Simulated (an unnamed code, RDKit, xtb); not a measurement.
# Isomers of C4H8F2OSi, a sample narrowed down

A sample of isomers of C4H8F2OSi is drawn. Aim: find which of them has the lowest free energy at 298.15 K, then its properties. The sample is small against all isomers, and the most stable one of this formula need not be in it.

Plan: many cheap relaxations first (GFN2-xTB), then density-functional screening, relaxation at B3LYP/def2-SVP, vibrations (at GFN2-xTB) and a final energy. The numbers are computed, not measured.

## Step 1: Drawing up candidates

Isomers were taken from a list of plausible structures; this is a sample, not all of them. That gives 14 candidates.

```csv
label,SMILES,spin
c226,C/C(=C/F)O[SiH2]CF,singlet
c466,C=C(CCO)[SiH](F)F,singlet
c507,CO[SiH2]C(C)=C(F)F,singlet
c643,OC/C(=C\CF)[SiH2]F,singlet
c663,FC(F)[C@@H]1CCO[SiH2]1,singlet
c739,FC/C(F)=C/CO[SiH3],singlet
c742,CO[SiH2]/C=C(/F)CF,singlet
c793,FC[C@@H]1CO[SiH2][C@@H]1F,singlet
c798,FC(F)[C@@H]1CO[SiH2]C1,singlet
c839,FC1(F)COCC[SiH2]1,singlet
c866,C=C(F)[C@H](F)[SiH2]OC,singlet
c930,COC/C=C(\F)[SiH2]F,singlet
c973,F[C@@H](C[SiH3])[C@@H]1O[C@@H]1F,singlet
c974,F[C@@H]1C[SiH2]C[C@@H](F)O1,singlet
```

Candidates are built by distance geometry, with a force field where one applies, in up to four conformers (letters a to d).

## Step 2: Cheap relaxation of all starts

All 48 starts are relaxed the same way. One of them, c973b (taken from a list of plausible isomers, embedded by distance geometry and MMFF94), in full:

The input, start.xyz:

```xyz
16
c973b
C     -1.061280    -1.274939    -0.114513
C     -0.772652    -0.070126     0.771175
C      0.043597    -2.297949    -0.123872
C      0.255799    -3.243419    -1.256217
F     -2.145250    -1.929418     0.354378
F     -0.565923    -3.090093    -2.339694
O      1.118585    -2.130777    -0.962224
Si     0.389793     1.138826     0.112535
H     -1.293667    -0.986153    -1.162320
H     -1.727261     0.420439     0.967208
H     -0.403112    -0.437012     1.713606
H      1.764519     0.632869     0.026981
H     -0.018966     1.614196    -1.224153
H      0.413402     2.360595     0.990630
H      0.235084    -2.718197     0.924193
H      0.634713    -4.228059    -1.101839
```

On the command line:

```console
$ xtb start.xyz --gfn 2 --opt
```

Standard output, cut to the lines that bear on the results:

```text
* xtb version 6.7.1
[...]
          :  # basis functions                  46          :
[...]
          :  # electrons                        48          :
[...]
          :  Hamiltonian                  GFN2-xTB          :
[...]
          :  net charge                          0          :
          :  unpaired electrons                  0          :
[...]
   *** convergence criteria satisfied after 12 iterations ***
[...]
   *** GEOMETRY OPTIMIZATION CONVERGED AFTER 32 ITERATIONS ***
[...]
   *** convergence criteria satisfied after 3 iterations ***
[...]
         ::                     SUMMARY                     ::
         :::::::::::::::::::::::::::::::::::::::::::::::::::::
         :: total energy             -27.882751140581 Eh    ::
         :: gradient norm              0.000576697290 Eh/a0 ::
         :: HOMO-LUMO gap              6.285392208369 eV    ::
         ::.................................................::
         :: SCC energy               -28.090418202481 Eh    ::
         :: -> isotropic ES            0.055687323610 Eh    ::
         :: -> anisotropic ES          0.003070431381 Eh    ::
         :: -> anisotropic XC         -0.008887389795 Eh    ::
         :: -> dispersion             -0.011322599673 Eh    ::
         :: repulsion energy           0.207667061900 Eh    ::
         :: add. restraining           0.000000000000 Eh    ::
         :: total charge               0.000000000000 e     ::
         :::::::::::::::::::::::::::::::::::::::::::::::::::::
[...]
        24        2.0000           -0.4155298             -11.3071 (HOMO)
        25                         -0.1845459              -5.0218 (LUMO)
[...]
     #   Z          covCN         q      C6AA      α(0)
     1   6          3.675     0.142    18.502     6.164
     2   6          3.702    -0.172    24.019     7.008
     3   6          3.736     0.086    19.228     6.258
     4   6          3.541     0.267    17.410     6.114
     5   9          0.786    -0.263    11.910     4.077
     6   9          0.784    -0.223    11.481     4.002
     7   8          1.705    -0.292    18.849     5.862
     8  14          3.646     0.452    98.745    19.054
     9   1          0.924     0.053     2.277     2.360
    10   1          0.925     0.039     2.458     2.452
    11   1          0.925     0.033     2.549     2.497
    12   1          0.920    -0.072     4.684     3.385
    13   1          0.919    -0.081     4.957     3.482
    14   1          0.917    -0.098     5.505     3.670
[...]
     #   Z sym  total        # sym  WBO       # sym  WBO       # sym  WBO
 ---------------------------------------------------------------------------
     1   6      3.897 --     2      1.017     3      0.982     9      0.963
                             5      0.915
     2   6      3.956 --     1      1.017    11      0.986    10      0.983
                             8      0.849
     3   6      3.887 --     1      0.982     4      0.961    15      0.960
                             7      0.922
     4   6      3.850 --     7      0.968     3      0.961    16      0.950
                             6      0.945
     5   9      0.993 --     1      0.915
     6   9      1.055 --     4      0.945
     7   8      2.064 --     4      0.968     3      0.922
     8  14      3.604 --    13      0.902    12      0.902    14      0.899
                             2      0.849
[...]
molecular dipole:
                 x           y           z       tot (Debye)
 q only:        0.551       0.066       0.025
   full:        0.451      -0.405       0.133       1.576
molecular quadrupole (traceless):
[...]
          | TOTAL ENERGY              -27.882751140581 Eh   |
          | GRADIENT NORM               0.000576697290 Eh/α |
          | HOMO-LUMO GAP               6.285392208369 eV   |
           -------------------------------------------------
[...]
```

## Step 3: Distinct minima at GFN2-xTB

48 of the 48 relaxations converged; 2 ended on a minimum already found. 46 distinct structures remain, the lowest 22 here:

```csv
label,start,SMILES after,spin,energy (kcal/mol)
c466b,drawn,C=C(CCO)[SiH](F)F,singlet,0.0
c466c,drawn,C=C(CCO)[SiH](F)F,singlet,2.4
c466a,drawn,C=C(CCO)[SiH](F)F,singlet,3.1
c466d,drawn,C=C(CCO)[SiH](F)F,singlet,4.0
c663a,drawn,FC(F)[C@@H]1CCO[SiH2]1,singlet,22.3
c663c,drawn,FC(F)[C@@H]1CCO[SiH2]1,singlet,22.5
c663b,drawn,FC(F)[C@@H]1CCO[SiH2]1,singlet,22.6
c798b,drawn,FC(F)[C@@H]1CO[SiH2]C1,singlet,22.9
c798a,drawn,FC(F)[C@@H]1CO[SiH2]C1,singlet,23.5
c798c,drawn,FC(F)[C@@H]1CO[SiH2]C1,singlet,23.8
c793a,drawn,FC[C@@H]1CO[SiH2][C@@H]1F,singlet,27.4
c793b,drawn,FC[C@@H]1CO[SiH2][C@@H]1F,singlet,28.8
c793d,drawn,FC[C@@H]1CO[SiH2][C@@H]1F,singlet,29.7
c793c,drawn,FC[C@@H]1CO[SiH2][C@@H]1F,singlet,30.6
c643c,drawn,OC/C(=C\CF)[SiH2]F,singlet,40.3
c643d,drawn,OC/C(=C\CF)[SiH2]F,singlet,40.8
c643a,drawn,OC/C(=C\CF)[SiH2]F,singlet,42.6
c507a,drawn,CO[SiH2]C(C)=C(F)F,singlet,43.0
c226c,drawn,C/C(=C/F)O[SiH2]CF,singlet,43.0
c930b,drawn,COC/C=C(\F)[SiH2]F,singlet,43.7
c930c,drawn,COC/C=C(\F)[SiH2]F,singlet,43.7
c507b,drawn,CO[SiH2]C(C)=C(F)F,singlet,44.1
```

## Step 4: Screening with a density functional

A choice of the minima (the low ones first, few conformers of a pattern, up to a cap) and the lowest that fell apart get a single point at r2SCAN-D4/def2-SVP on the tight-binding geometry, and one at HF/STO-3G for comparison. The lowest singlets are also tried as triplets at the same geometry (label ending in t). Within 30 kcal/mol but not screened, among others: c466a, c466d, c663b, c798c, c793d. The first, c466b:

The input, input.yaml:

```yaml
crystal:
  periodic: [false, false, false]
  atoms:
    - {symbol: C, position_ang: [0.142659, 1.858816, -0.486514]}
    - {symbol: C, position_ang: [-0.565255, 1.033785, 0.274777]}
    - {symbol: C, position_ang: [-1.397619, -0.063109, -0.329958]}
    - {symbol: C, position_ang: [-2.819248, 0.014579, 0.225739]}
    - {symbol: F, position_ang: [-0.386254, -0.248119, 2.830424]}
    - {symbol: F, position_ang: [0.788451, 1.892277, 2.549491]}
    - {symbol: O, position_ang: [-2.817208, -0.020268, 1.635051]}
    - {symbol: Si, position_ang: [-0.610175, 1.194679, 2.151588]}
    - {symbol: H, position_ang: [0.738601, 2.647762, -0.060708]}
    - {symbol: H, position_ang: [0.169991, 1.766328, -1.562092]}
    - {symbol: H, position_ang: [-0.964415, -1.031108, -0.058290]}
    - {symbol: H, position_ang: [-1.419645, 0.011130, -1.418116]}
    - {symbol: H, position_ang: [-3.269009, 0.974090, -0.040599]}
    - {symbol: H, position_ang: [-3.442372, -0.791540, -0.179714]}
    - {symbol: H, position_ang: [-2.516045, -0.887276, 1.930257]}
    - {symbol: H, position_ang: [-1.607649, 1.955148, 2.857415]}
basis:
  gaussian: {orbitals: def2-SVP}
hamiltonian: {xc: {name: r2SCAN}, dispersion: d4}
scf: {lower_state_search: "off"}
```

On the command line:

```console
$ dft run input.yaml --threads 4 --pin off --max-ram 7830MiB --events-out events.jsonl --progress --plain --runs-dir runs
```

Standard output, cut to the lines that bear on the results:

```text
Warning: RAYON_NUM_THREADS=4 ignored (pool sized by the plan → 4); use --threads N
Functional definition: r2SCAN
  name "r2SCAN"
[...]
1731 factors; their error is unknown
[...]
mean field -19621.54930975 eV, -721.0786371696 hartree, gradient 8.8e-6 eV, S^2 0.000000; 0 other end points of the search recorded, 0 dependent functions left out
reference -19621.54932098 eV, -721.0786375821 hartree; 36, 36 occupied and 120, 120 virtual orbitals, 1731 factors
Total energy: -19621.65785143 eV, -721.0826260028 hartree
Checks for a lower state left out: stability, starts, cluster_reference, orbital_swaps, neighbouring_geometries, increment
```

Run time: 2 s. Hardware: 4 threads of Arm Neoverse V2, shared host; peak memory 0.22 GiB.

Relative energies in kcal/mol, each column from its lowest structure that stays in one piece:

```csv
label,SMILES,spin,GFN2-xTB,HF/STO-3G,r2SCAN-D4/def2-SVP
c466b,C=C(CCO)[SiH](F)F,singlet,0.0,30.5,0.0
c466c,C=C(CCO)[SiH](F)F,singlet,2.4,31.9,2.0
c798a,FC(F)[C@@H]1CO[SiH2]C1,singlet,23.5,0.0,42.8
c798b,FC(F)[C@@H]1CO[SiH2]C1,singlet,22.9,0.5,42.9
c663a,FC(F)[C@@H]1CCO[SiH2]1,singlet,22.3,1.6,43.4
c663c,FC(F)[C@@H]1CCO[SiH2]1,singlet,22.5,1.9,44.6
c793a,FC[C@@H]1CO[SiH2][C@@H]1F,singlet,27.4,12.8,59.7
c793b,FC[C@@H]1CO[SiH2][C@@H]1F,singlet,28.8,13.2,59.7
c466bt,C=C(CCO)[SiH](F)F,triplet,–,–,92.1
c798at,FC(F)[C@@H]1CO[SiH2]C1,triplet,–,–,195.8
```

Measured from c466b, GFN2-xTB misplaces c793a by 32 kcal/mol against r2SCAN-D4/def2-SVP, so minima dropped on its energies alone could hide the lowest isomer.

## Step 5: Refinement at B3LYP/def2-SVP

3 candidates are relaxed at B3LYP/def2-SVP (chosen among the lowest in one piece, one conformer a pattern). The first, c466b:

input.yaml, as its differences from that of step 4:

```diff
@@ -20,4 +20,9 @@
 basis:
-  gaussian: {orbitals: def2-SVP}
-hamiltonian: {xc: {name: r2SCAN}, dispersion: d4}
-scf: {lower_state_search: "off"}
+  gaussian:
+    orbitals: def2-SVP
+hamiltonian:
+  xc: {name: B3LYP}
+scf:
+  lower_state_search: off
+relax:
+  f_tol: 0.006
```

On the command line:

```console
$ dft run input.yaml --threads 4 --pin off --max-ram 7830MiB --events-out events.jsonl --progress --plain --runs-dir runs
```

Standard output, cut to the lines that bear on the results:

```text
Warning: RAYON_NUM_THREADS=4 ignored (pool sized by the plan → 4); use --threads N
[...]
Functional definition: B3LYP
  name "B3LYP"
[...]
1693 factors; integrals over basis functions are off by at most 4.0e-4 eV
[...]
mean field -19628.68822473 eV, -721.3409874560 hartree, gradient 6.8e-6 eV, S^2 0.000000; 0 other end points of the search recorded, 0 dependent functions left out
[...]
reference -19628.68848796 eV, -721.3409971295 hartree; 36, 36 occupied and 120, 120 virtual orbitals, 1693 factors
relax step   1: F+E_penalty+E_count = -19628.68822473 eV  Δ(F+E_penalty+E_count) = +0.000e0 eV  max|allowed force component| = 9.870e-1 eV/Å  Δτ_max = 0.0000 Å  (16 SCF iters, accepted)
[...]
relax step   3: F+E_penalty+E_count = -19628.81067134 eV  Δ(F+E_penalty+E_count) = -1.943e-2 eV  max|allowed force component| = 1.187e-1 eV/Å  Δτ_max = 0.0805 Å  (21 SCF iters, accepted)
[...]
Atom 7 at    -0.547431     1.221118     2.152586 Å, force     0.000596    -0.001996     0.002492 eV/Å
Atom 8 at     0.834398     2.613423     0.024290 Å, force     0.001500     0.001873     0.001637 eV/Å
Atom 9 at     0.223520     1.802333    -1.537338 Å, force     0.000034    -0.001129    -0.002273 eV/Å
Atom 10 at    -0.984772    -1.024426    -0.116542 Å, force    -0.001247     0.001534     0.000699 eV/Å
Atom 11 at    -1.460794     0.057689    -1.435499 Å, force     0.000850    -0.001326     0.000075 eV/Å
Atom 12 at    -3.389065     0.887943    -0.082827 Å, force    -0.000810     0.001403    -0.000542 eV/Å
Atom 13 at    -3.446857    -0.886887    -0.187258 Å, force    -0.002421    -0.001164    -0.001510 eV/Å
Atom 14 at    -2.522350    -0.883044     1.957737 Å, force     0.000558    -0.002459    -0.002571 eV/Å
Atom 15 at    -1.573003     2.010806     2.855035 Å, force    -0.000659     0.000289    -0.000743 eV/Å
Dipole moment:    -0.339186    -0.234134    -0.574098 e Å
Checks for a lower state left out: stability, starts, cluster_reference, orbital_swaps, neighbouring_geometries, increment
```

Wall time 22 s (4 threads of Arm Neoverse V2, shared host); peak memory 0.43 GiB.

Energy change by step (eV): 0.0000, -0.1030, -0.1224, -0.1207, -0.1255, -0.1261, -0.1263, -0.1263, -0.1263.

After the run. Bond lengths: C1–C2 1.343 Å, C2–C3 1.515 Å, C3–C4 1.530 Å, C4–O7 1.421 Å, C2–Si8 1.873 Å, F5–Si8 1.634 Å, F6–Si8 1.631 Å, C1–H9 1.094 Å, C1–H10 1.097 Å, C3–H11 1.108 Å, C3–H12 1.104 Å, C4–H13 1.102 Å, C4–H14 1.106 Å, O7–H15 0.969 Å, Si8–H16 1.473 Å. Some angles: C1–C2–C3 122.5°, C1–C2–Si8 118.1°, C3–C2–Si8 119.3°, C2–C3–C4 112.2°, C3–C4–O7 111.1°, C2–Si8–F5 109.3°, C2–Si8–F6 105.5°, F5–Si8–F6 104.7°, C2–C1–H9 121.8°, C2–C1–H10 121.8°.

## Step 6: Ranking at B3LYP/def2-SVP

```csv
label,spin,r2SCAN-D4/def2-SVP (kcal/mol),"B3LYP/def2-SVP, relaxed (kcal/mol)",time
c466b,singlet,0.0,0.0,22 s
c798a,singlet,42.8,44.1,20 s
c663a,singlet,43.4,44.3,23 s
```

c466b: Bond lengths: C1–C2 1.343 Å, C2–C3 1.515 Å, C3–C4 1.530 Å, C4–O7 1.421 Å, C2–Si8 1.873 Å, F5–Si8 1.634 Å, F6–Si8 1.631 Å, C1–H9 1.094 Å, C1–H10 1.097 Å, C3–H11 1.108 Å, C3–H12 1.104 Å, C4–H13 1.102 Å, C4–H14 1.106 Å, O7–H15 0.969 Å, Si8–H16 1.473 Å. Some angles: C1–C2–C3 122.5°, C1–C2–Si8 118.1°, C3–C2–Si8 119.3°, C2–C3–C4 112.2°, C3–C4–O7 111.1°, C2–Si8–F5 109.3°, C2–Si8–F6 105.5°, F5–Si8–F6 104.7°, C2–C1–H9 121.8°, C2–C1–H10 121.8°.

c798a: Bond lengths: C1–C2 1.518 Å, C2–C3 1.550 Å, C2–C4 1.547 Å, C1–F5 1.365 Å, C1–F6 1.364 Å, C3–O7 1.422 Å, C4–Si8 1.899 Å, O7–Si8 1.685 Å, C1–H9 1.105 Å, C2–H10 1.104 Å, C3–H11 1.106 Å, C3–H12 1.100 Å, Si8–H13 1.490 Å, Si8–H14 1.490 Å, C4–H15 1.101 Å, C4–H16 1.103 Å. Some angles: C1–C2–C3 112.5°, C1–C2–C4 113.2°, C3–C2–C4 107.8°, C2–C1–F5 110.8°, C2–C1–F6 110.1°, F5–C1–F6 107.2°, C2–C3–O7 108.8°, C2–C4–Si8 101.3°, C3–O7–Si8 113.3°, C4–Si8–O7 95.5°.

c663a: Bond lengths: C1–C2 1.510 Å, C2–C3 1.546 Å, C3–C4 1.539 Å, C1–F5 1.365 Å, C1–F6 1.367 Å, C4–O7 1.423 Å, C2–Si8 1.920 Å, O7–Si8 1.685 Å, C1–H9 1.106 Å, C2–H10 1.104 Å, C3–H11 1.103 Å, C3–H12 1.102 Å, C4–H13 1.102 Å, C4–H14 1.108 Å, Si8–H15 1.485 Å, Si8–H16 1.489 Å. Some angles: C1–C2–C3 114.7°, C1–C2–Si8 116.2°, C3–C2–Si8 101.2°, C2–C1–F5 110.7°, C2–C1–F6 109.5°, F5–C1–F6 107.3°, C2–C3–C4 107.8°, C3–C4–O7 109.0°, C4–O7–Si8 113.3°, C2–Si8–O7 94.9°.

## Step 7: Harmonic analysis of the finalists

The lowest few in one piece go on as finalists. In this search the thermal terms come from GFN2-xTB at its own nearest minimum. The first, c466b:

The input, start.xyz:

```xyz
16
c466b
C      0.191107     1.861337    -0.441929
C     -0.582699     1.041568     0.288364
C     -1.440557    -0.039166    -0.336226
C     -2.867737    -0.035438     0.215368
F     -0.402240    -0.256511     2.834073
F      0.859453     1.972843     2.492466
O     -2.866165    -0.036414     1.636449
Si    -0.547431     1.221118     2.152586
H      0.834398     2.613423     0.024290
H      0.223520     1.802333    -1.537338
H     -0.984772    -1.024426    -0.116542
H     -1.460794     0.057689    -1.435499
H     -3.389065     0.887943    -0.082827
H     -3.446857    -0.886887    -0.187258
H     -2.522350    -0.883044     1.957737
H     -1.573003     2.010806     2.855035
```

On the command line:

```console
$ xtb start.xyz --gfn 2 --ohess tight
```

Standard output, cut to the lines that bear on the results:

```text
* xtb version 6.7.1
[...]
          :  # basis functions                  46          :
[...]
          :  # electrons                        48          :
[...]
          :  Hamiltonian                  GFN2-xTB          :
[...]
          :  net charge                          0          :
          :  unpaired electrons                  0          :
[...]
   *** convergence criteria satisfied after 13 iterations ***
[...]
   *** GEOMETRY OPTIMIZATION CONVERGED AFTER 10 ITERATIONS ***
[...]
   *** convergence criteria satisfied after 3 iterations ***
[...]
         ::                     SUMMARY                     ::
         :::::::::::::::::::::::::::::::::::::::::::::::::::::
         :: total energy             -28.000253092283 Eh    ::
         :: gradient norm              0.000194833427 Eh/a0 ::
         :: HOMO-LUMO gap              4.699804710578 eV    ::
         ::.................................................::
         :: SCC energy               -28.252856433212 Eh    ::
         :: -> isotropic ES            0.062769975370 Eh    ::
         :: -> anisotropic ES          0.002488027302 Eh    ::
         :: -> anisotropic XC          0.003258253357 Eh    ::
         :: -> dispersion             -0.011557716074 Eh    ::
         :: repulsion energy           0.252603340929 Eh    ::
         :: add. restraining           0.000000000000 Eh    ::
         :: total charge               0.000000000000 e     ::
         :::::::::::::::::::::::::::::::::::::::::::::::::::::
[...]
        24        2.0000           -0.4092020             -11.1350 (HOMO)
        25                         -0.2364872              -6.4351 (LUMO)
[...]
molecular dipole:
                 x           y           z       tot (Debye)
 q only:       -0.863      -0.248      -0.778
   full:       -0.958      -0.501      -1.133       3.981
molecular quadrupole (traceless):
[...]
          | TOTAL ENERGY              -28.000253092293 Eh   |
          | TOTAL ENTHALPY            -27.873355750674 Eh   |
          | TOTAL FREE ENERGY         -27.918746689455 Eh   |
          | GRADIENT NORM               0.000194738902 Eh/α |
[...]
```

## Step 8: Zero-point energy and free-energy terms

As xtb prints them, at 298.15 K, with its own treatment of low modes:

```csv
label,SMILES,spin,lowest mode (cm⁻¹),zero-point (kcal/mol),G − E (kcal/mol)
c466b,C=C(CCO)[SiH](F)F,singlet,54,72.9,51.1
c798a,FC(F)[C@@H]1CO[SiH2]C1,singlet,67,72.5,51.3
c663a,FC(F)[C@@H]1CCO[SiH2]1,singlet,67,72.6,51.4
```

## Step 9: The final energy

Single points at CCSD(T)/def2-SVP + MP2/def2-TZVPP - MP2/def2-SVP on the refined geometries decide the order.

c466b, CCSD(T)/def2-SVP:

The input, input.yaml:

```yaml
basis:
  gaussian:
    orbitals: def2-SVP
crystal:
  periodic: [false, false, false]
  atoms:
    - {symbol: C, position_ang: [0.191107, 1.861337, -0.441929]}
    - {symbol: C, position_ang: [-0.582699, 1.041568, 0.288364]}
    - {symbol: C, position_ang: [-1.440557, -0.039166, -0.336226]}
    - {symbol: C, position_ang: [-2.867737, -0.035438, 0.215368]}
    - {symbol: F, position_ang: [-0.402240, -0.256511, 2.834073]}
    - {symbol: F, position_ang: [0.859453, 1.972843, 2.492466]}
    - {symbol: O, position_ang: [-2.866165, -0.036414, 1.636449]}
    - {symbol: Si, position_ang: [-0.547431, 1.221118, 2.152586]}
    - {symbol: H, position_ang: [0.834398, 2.613423, 0.024290]}
    - {symbol: H, position_ang: [0.223520, 1.802333, -1.537338]}
    - {symbol: H, position_ang: [-0.984772, -1.024426, -0.116542]}
    - {symbol: H, position_ang: [-1.460794, 0.057689, -1.435499]}
    - {symbol: H, position_ang: [-3.389065, 0.887943, -0.082827]}
    - {symbol: H, position_ang: [-3.446857, -0.886887, -0.187258]}
    - {symbol: H, position_ang: [-2.522350, -0.883044, 1.957737]}
    - {symbol: H, position_ang: [-1.573003, 2.010806, 2.855035]}
correlation:
  method: ccsd_t
  frozen_orbitals: {H: 0, Si: 5, F: 1, C: 1, O: 1}
```

On the command line:

```console
$ dft run input.yaml --threads 4 --pin off --max-ram 7830MiB --events-out events.jsonl --progress --plain --runs-dir runs
```

Standard output, cut to the lines that bear on the results:

```text
Warning: RAYON_NUM_THREADS=4 ignored (pool sized by the plan → 4); use --threads N
Functional definition: HF
  name "HF"
[...]
1552 factors; integrals over basis functions are off by at most 1.2e-3 eV
[...]
mean field -19551.03474880 eV, -718.4872748509 hartree, gradient 1.9e-6 eV, S^2 0.000000; 0 other end points of the search recorded, 0 dependent functions left out; unrestricted orbitals would lower it
12 core orbitals not correlated: weight in the atoms' cores, before any rotation towards them, 1.000 or more for the frozen orbitals, at most 0.000 for the correlated occupied ones
reference -19551.03474880 eV, -718.4872748509 hartree; 24, 24 occupied and 120, 120 virtual orbitals, 1552 factors
second order -32.58093431 eV of doubles, -0.00000000 eV of singles
cycle   1  -33.26226862 eV  change   -6.8e-1 eV  update   1.2e-1
[...]
cycle   9  -34.23577486 eV  change   -6.4e-6 eV  update   2.4e-5
perturbative correction -0.90790835 eV, -0.0333650166 hartree
Total energy: -19586.17843201 eV, -719.7787813879 hartree
```

Run time: 50 s. Hardware: 4 threads of Arm Neoverse V2, shared host; peak memory 1.7 GiB.

(Continued in part 2 of 2.)
